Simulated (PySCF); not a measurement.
# C7H4F2: the cost of one run

Programs: PySCF 2.14.0, with routines of our own; each step states its level. All values are computed. Atoms count from 0.

## 1. The starting structure

13 atoms, charge 0, multiplicity 3; geometry from: GFN2-xTB.

## 2. Open-shell or spin-flip excitations: unrestricted TDDFT PBE0/def2-SVPD

What the job is given:

```
{"job": {"kind": "uabs", "xc": "PBE0", "basis": "def2-SVPD", "nstates": 10, "tda": false}, "charge": 0, "multiplicity": 3}
F      3.402835     0.570976     0.170143
C      2.469180    -0.362130     0.108217
C      1.119564    -0.208704     0.047657
C      0.522708     1.098781     0.045674
C     -0.836580     1.235866    -0.014414
C     -1.643790     0.104069    -0.076700
F     -2.980897     0.256231    -0.137088
C     -1.106603    -1.179807    -0.078360
C      0.252180    -1.338140    -0.016739
H      1.168023     1.960953     0.092998
H     -1.292840     2.214159    -0.014828
H     -1.769339    -2.029381    -0.128560
H      0.691169    -2.322385    -0.015728
```

Method: unrestricted TDDFT PBE0/def2-SVPD, vertical, gas phase, core orbitals frozen in the response.

The run is started by

```bash
> OMP_NUM_THREADS=1 python excited_run.py task.json out
```

One launch serves the whole session: the jobs run in the order shown.

Q: Estimate the wall time and peak memory of this first job on 1 thread of Arm Neoverse V1, shared host.

About 1.8 min, with a peak of 0.77 GiB.
